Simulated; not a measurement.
# GdGa2: the cost of one run

Program: an electronic-structure code. Level of theory: DFT PBE+U, scalar-relativistic, plane waves, PAW. These are calculated values, not measurements.

## (1) The system as given

The structure is hexagonal, space group P6/mmm (No. 191). Conventional cell: a = 4.242 Å, b = 4.242 Å, c = 4.171 Å, α = 90.00°, β = 90.00°, γ = 120.00°. Gd (site symmetry 6/mmm) has 12 Ga at 3.22 Å as nearest neighbours. Around Ga (site symmetry -6m2) lie 3 Ga at 2.45 Å.

As a file:

```cif
data_structure
_symmetry_space_group_name_H-M 'P6/mmm'
_symmetry_Int_Tables_number 191
_cell_length_a 4.2419
_cell_length_b 4.2419
_cell_length_c 4.1712
_cell_angle_alpha 90.000
_cell_angle_beta 90.000
_cell_angle_gamma 120.000
_cell_volume 65.00
loop_
_atom_site_label
_atom_site_type_symbol
_atom_site_symmetry_multiplicity
_atom_site_Wyckoff_symbol
_atom_site_fract_x
_atom_site_fract_y
_atom_site_fract_z
_atom_site_occupancy
Gd1 Gd 1 a 0.00000 0.00000 0.00000 1
Ga1 Ga 2 d 0.33333 0.66667 0.50000 1
```

It is the result of an earlier relaxation at this level (volume 21.67 Å³/atom; gap on the mesh: none (metal), site moments up to 7.1 μB).

## (2) Seeding the f shells in the cell of the plane

input.yaml reads:

```yaml
crystal:
  lattice:
    - [4.2419272791, 0.0, 0.0]
    - [-2.1209636396, 5.5582811702, 0.0]
    - [2.1209636396, 2.4279916521, 2.7568672109]
  atoms:
    - { symbol: Gd, position: [0.0, 0.0, 0.0], spin: 7.86 }
    - { symbol: Ga, position: [0.8333333333, 0.5, 0.8333333333] }
    - { symbol: Ga, position: [0.1666666667, 0.5, 0.1666666667] }
basis:
  ecutwfc: 420
kpoints:
  mp_grid: { grid: [4, 3, 6] }
hamiltonian:
  xc: pbe
  hubbard: { sites: [{ species: Gd, l: f, u_eff: 6.0 }] }
scf:
  occupations: { method: gaussian, width: 0.1 }
output:
  forces: true
  stress: true
  eigenvalues: true
  hubbard: { sites: [{ species: Gd, l: f }] }
  populations: true
magnetization:
  spin_polarized: true
```

On the command line:

```console
$ dft run input.yaml --threads 4 --pin off --max-ram 7168MiB --backend cpu --events-out ev --progress --plain --runs-dir out
```

**Question.** How long does this run take on 4 threads of Intel Xeon Platinum 8375C at 2.90GHz (Ice Lake), shared host, and how much memory does it need?

About 5 s, with a peak of 0.63 GiB.
